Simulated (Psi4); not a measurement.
# ZnH2 (SMILES [H][Zn][H]): wB97M-V/def2-QZVPPD (density fitting, sweep point 7), part 2 of 2

Psi4 1.11. The steps go on from the part before.

## 3. The distorted shape at the same level

job.py reads:

```python
import psi4

psi4.set_memory('1600 MB')
psi4.set_num_threads(1)
psi4.set_output_file('h2zn.out', False)

m = psi4.geometry("""
0 1
Zn     0.014874     0.018088    -1.199295
H     -0.018120    -0.022340     1.498900
H      0.032584     0.040188    -2.698035
symmetry c1
""")

psi4.set_options({
    'reference': 'rks',
    'puream': True,
    'scf_type': 'df',
    'dft_radial_points': 99,
    'dft_spherical_points': 590,
})

e, wfn = psi4.energy('wb97m-v/def2-QZVPPD', return_wfn=True)
print(f'wb97m-v/def2-QZVPPD energy: {e:.10f} Eh')
```

Launch:

```sh
python job.py
```

h2zn.out:

```text
Psi4 1.11 release

   => Loading Basis Set <=

    Name: DEF2-QZVPPD
    Role: ORBITAL
    Keyword: BASIS

         ---------------------------------------------------------
                                   SCF
                              RKS Reference
                        1 Threads,   1525 MiB Core
         ---------------------------------------------------------

  ==> Geometry <==

    Molecular point group: c1
    Full point group: Cs

    Geometry (in Angstrom), charge = 0, multiplicity = 1:

       Center              X                  Y                   Z               Mass
    ------------   -----------------  -----------------  -----------------  -----------------
         ZN          -0.000342341872    -0.018331534517    -0.000000000000    63.929142010000
         H            0.048445407361     2.679926985486     0.000000000000     1.007825032230
         H           -0.026729711241    -1.517106817353    -0.000000000000     1.007825032230

  Running in c1 symmetry.

  Rotational constants: A = 44412787.16733  B =      1.75923  C =      1.75923 [cm^-1]
  Rotational constants: A = 1331461863152.52881  B =  52740.29901  C =  52740.29692 [MHz]
  Nuclear repulsion =   16.599194767215007

  Charge       = 0
  Multiplicity = 1
  Electrons    = 32
  Nalpha       = 16
  Nbeta        = 16

  ==> Algorithm <==

  SCF Algorithm Type is DF.
  DIIS enabled.
  MOM disabled.
  Fractional occupation disabled.
  Guess Type is SAD.
  Energy threshold   = 1.00e-06
  Density threshold  = 1.00e-06
  Integral threshold = 1.00e-12

  ==> Primary Basis <==

  Basis Set: DEF2-QZVPPD
    Blend: DEF2-QZVPPD
    Number of shells: 50
    Number of basis functions: 166
    Number of Cartesian functions: 205
    Spherical Harmonics?: true
    Max angular momentum: 4

  ==> DFT Potential <==

   => LibXC <=

    Version 7.1.2

   => Composite Functional: WB97M-V <=

    wB97M-V Hyb-GGA Exchange-Correlation Functional

    Deriv               =              1
    GGA                 =           TRUE
    Meta                =           TRUE

    Exchange Hybrid     =           TRUE
    MP2 Hybrid          =          FALSE

   => Exchange-Correlation Functionals <=

    1.0000   wB97M-V exchange-correlation functional

   => Exact (HF) Exchange <=

    0.8500            HF,LR [omega = 0.3000]
    0.1500               HF

   => LibXC Density Thresholds  <==

    XC_HYB_MGGA_XC_WB97M_V:  1.00E-13

   => VV10 Non-Local Parameters <=

    VV10 B              =     6.0000E+00
    VV10 C              =     1.0000E-02

   => Molecular Quadrature <=

    Radial Scheme          =       TREUTLER
    Pruning Scheme         =           NONE
    Nuclear Scheme         =       TREUTLER

    Blocking Scheme        =         OCTREE
    BS radius alpha        =              1
    Pruning alpha          =              1
    Radial Points          =             99
    Spherical Points       =            590
    Total Points           =         169398
    Total Blocks           =           1321
    Max Points             =            256
    Max Functions          =            166
    Weights Tolerance      =       1.00E-15

   => Loading Basis Set <=

    Name: (DEF2-QZVPPD AUX)
    Role: JKFIT
    Keyword: DF_BASIS_SCF

  ==> Integral Setup <==

  DFHelper Memory: AOs need 0.184 GiB; user supplied 0.184 GiB.
  SCF_SUBTYPE=INCORE selected. In-core MEM_DF algorithm will be used.
  Using in-core AOs.

  ==> MemDFJK: Density-Fitted J/K Matrices <==

    J tasked:                   Yes
    K tasked:                   Yes
    wK tasked:                  Yes
    Omega:                3.000E-01
    Memory [MiB]:               188
    Algorithm:                 Core
    Schwarz Cutoff:           1E-12
    Mask sparsity (%):       5.0878
    Fitting Condition:        1E-10

   => Auxiliary Basis Set <=

  Basis Set: (DEF2-QZVPPD AUX)
    Blend: DEF2-UNIVERSAL-JKFIT
    Number of shells: 70
    Number of basis functions: 300
    Number of Cartesian functions: 417
    Spherical Harmonics?: true
    Max angular momentum: 6

  Cached 50.0% of DFT collocation blocks in 0.675 [GiB].

  Minimum eigenvalue in the overlap matrix is 2.1960636122E-04.
  Reciprocal condition number of the overlap matrix is 3.9257152903E-05.
    Using symmetric orthogonalization.

  ==> Pre-Iterations <==

  SCF Guess: Superposition of Atomic Densities via on-the-fly atomic UHF (no occupation information).

   -------------------------
    Irrep   Nso     Nmo
   -------------------------
     A        166     166
   -------------------------
    Total     166     166
   -------------------------

  ==> Iterations <==

                           Total Energy        Delta E     RMS |[F,P]|

   @DF-RKS iter SAD: -1776.85612350093083   -1.77686e+03   0.00000e+00
   @DF-RKS iter   1: -1777.55235553864873   -6.96232e-01   2.46747e-02 ADIIS/DIIS
   @DF-RKS iter   2: -1729.20953750832155    4.83428e+01   5.28412e-02 ADIIS/DIIS
   @DF-RKS iter   3: -1779.99031978979406   -5.07808e+01   3.88638e-03 ADIIS/DIIS
   @DF-RKS iter   4: -1780.28472504448359   -2.94405e-01   3.13578e-03 ADIIS/DIIS
   @DF-RKS iter   5: -1780.39766092644618   -1.12936e-01   3.24097e-04 ADIIS/DIIS
   @DF-RKS iter   6: -1780.39907733995142   -1.41641e-03   1.22969e-04 ADIIS/DIIS
   @DF-RKS iter   7: -1780.39931245964635   -2.35120e-04   5.43400e-05 DIIS
   @DF-RKS iter   8: -1780.39934527762921   -3.28180e-05   5.55899e-06 DIIS
   @DF-RKS iter   9: -1780.39934622738042   -9.49751e-07   2.10240e-06 DIIS
   @DF-RKS iter  10: -1780.39934628623746   -5.88570e-08   7.15362e-07 DIIS
  Energy and wave function converged.

  ==> Post-Iterations <==

   Electrons on quadrature grid:
      Ntotal   =   31.9999999933 ; deviation = -6.671e-09

    Orbital Energies [Eh]
    ---------------------

    Doubly Occupied:

       1A   -347.885032     2A    -42.539175     3A    -37.410693
       4A    -37.410693     5A    -37.407998     6A     -5.049781
       7A     -3.409126     8A     -3.409126     9A     -3.403976
      10A     -0.669730    11A     -0.663808    12A     -0.663808
      13A     -0.659621    14A     -0.659621    15A     -0.462729
      16A     -0.307415

    Virtual:

      17A     -0.017579    18A      0.003399    19A      0.003399
      20A      0.041128    21A      0.087276    22A      0.123949
      23A      0.123949    24A      0.159425    25A      0.159425
      26A      0.179500    27A      0.187212    28A      0.187212
      29A      0.222923    30A      0.234613    31A      0.234613
      32A      0.268034    33A      0.331179    34A      0.331179
      35A      0.337080    36A      0.391075    37A      0.416091
      38A      0.580047    39A      0.580047    40A      0.644553
      41A      0.644553    42A      0.655132    43A      0.666406
      44A      0.666406    45A      0.689961    46A      0.736925
      47A      0.736925    48A      0.752461    49A      0.866232
      50A      0.866232    51A      0.875754    52A      0.875755
      53A      0.877615    54A      0.877615    55A      0.894869
      56A      1.054387    57A      1.120159    58A      1.120159
      59A      1.236309    60A      1.321136    61A      1.468719
      62A      1.993694    63A      1.993699    64A      2.006492
      65A      2.006492    66A      2.016811    67A      2.033675
      68A      2.033675    69A      2.085700    70A      2.085700
      71A      2.093831    72A      2.093870    73A      2.100397
      74A      2.217650    75A      2.217650    76A      2.390332
      77A      2.390332    78A      2.402527    79A      2.471154
      80A      2.471154    81A      2.631418    82A      2.674189
      83A      2.674189    84A      2.879492    85A      2.885591
      86A      2.885591    87A      2.888311    88A      2.888312
      89A      3.030989    90A      3.129907    91A      3.129907
      92A      3.342224    93A      3.761235    94A      5.129592
      95A      5.473701    96A      5.735748    97A      5.735748
      98A      5.746778    99A      5.746778   100A      5.752404
     101A      5.756022   102A      5.756050   103A      5.759957
     104A      5.760248   105A      5.802926   106A      5.802926
     107A      6.024657   108A      6.024657   109A      6.101725
     110A      6.162176   111A      6.162179   112A      6.305884
     113A      6.305884   114A      6.861944   115A      7.495086
     116A      7.495086   117A      7.510151   118A      7.518552
     119A      7.518552   120A      7.722765   121A      7.722894
     122A      7.737724   123A      7.737724   124A      7.764331
     125A      7.764404   126A      7.786769   127A      7.959073
     128A      8.048919   129A      8.048919   130A      8.164884
     131A      8.164884   132A      8.190702   133A      8.190702
     134A      8.203709   135A      8.203709   136A      8.210136
     137A      8.210136   138A      8.292081   139A      8.292086
     140A      8.330964   141A      8.375164   142A      8.375165
     143A      8.934541   144A      8.970234   145A      8.970234
     146A      9.800426   147A     13.600612   148A     24.239830
     149A     24.239830   150A     24.249707   151A     24.249707
     152A     24.362716   153A     24.362716   154A     24.527405
     155A     27.895261   156A     27.895261   157A     27.898883
     158A     27.898883   159A     27.910402   160A     27.910402
     161A     28.005769   162A     28.005769   163A     28.167063
     164A     46.982266   165A    158.466984   166A   1007.329935

    Final Occupation by Irrep:
              A
    DOCC [    16 ]
    NA   [    16 ]
    NB   [    16 ]

  @DF-RKS Final Energy: -1780.39934628623746

   => Energetics <=

    Nuclear Repulsion Energy =             16.5991947672150069
    One-Electron Energy =               -2514.8896516292866181
    Two-Electron Energy =                 774.5958688245311805
    DFT Exchange-Correlation Energy =     -56.8408614012315780
    Empirical Dispersion Energy =           0.0000000000000000
    VV10 Nonlocal Energy =                  0.1361031525347088
    Total Energy =                      -1780.3993462862372326

Computation Completed

Properties will be evaluated at   0.000000,   0.000000,   0.000000 [a0]

Properties computed using the SCF density matrix

 Multipole Moments:

 ------------------------------------------------------------------------------------
     Multipole            Electronic (a.u.)      Nuclear  (a.u.)        Total (a.u.)
 ------------------------------------------------------------------------------------

 L = 1.  Multiply by 2.5417464519 to convert [e a0] to [Debye]
 Dipole X            :         -0.0422166            0.0216287           -0.0205879
 Dipole Y            :         -2.2803058            1.1581643           -1.1221415
 Dipole Z            :         -0.0000000            0.0000000           -0.0000000
 Magnitude           :                                                    1.1223304

 ------------------------------------------------------------------------------------

	total time  =         23 seconds =       0.38 minutes
```

Standard output:

```text
wb97m-v/def2-QZVPPD energy: -1780.3993462862 Eh
```

It took 24 s on 1 thread of Intel Xeon 6975P-C (Granite Rapids), shared host; peak memory 1.1 GiB.

## 4. Results

The summary covers parts 1 to 2.

Level: wB97M-V/def2-QZVPPD (density fitting, sweep point 7).

| quantity | value |
| --- | --- |
| first shape: total energy | -1780.49756 Eh |
| first shape: dipole moment | 0.00 D |
| first shape: HOMO energy | -10.31 eV |
| first shape: LUMO energy | 0.44 eV |
| first shape: HOMO–LUMO gap | 10.75 eV |
| distorted shape: total energy | -1780.39935 Eh |
| distorted shape: dipole moment | 2.85 D |
| distorted shape: HOMO energy | -8.37 eV |
| distorted shape: LUMO energy | -0.48 eV |
| distorted shape: HOMO–LUMO gap | 7.89 eV |
| energy change with the Zn1–H2 bond stretched from 1.499 to 2.699 Å | 2.673 eV |

With the Zn1–H2 bond stretched from 1.499 to 2.699 Å the energy rises by 2.67 eV (62 kcal/mol). The first shape isn't relaxed at this level, so the change isn't measured from a minimum. A restricted reference can't describe the breaking bond well at this length.
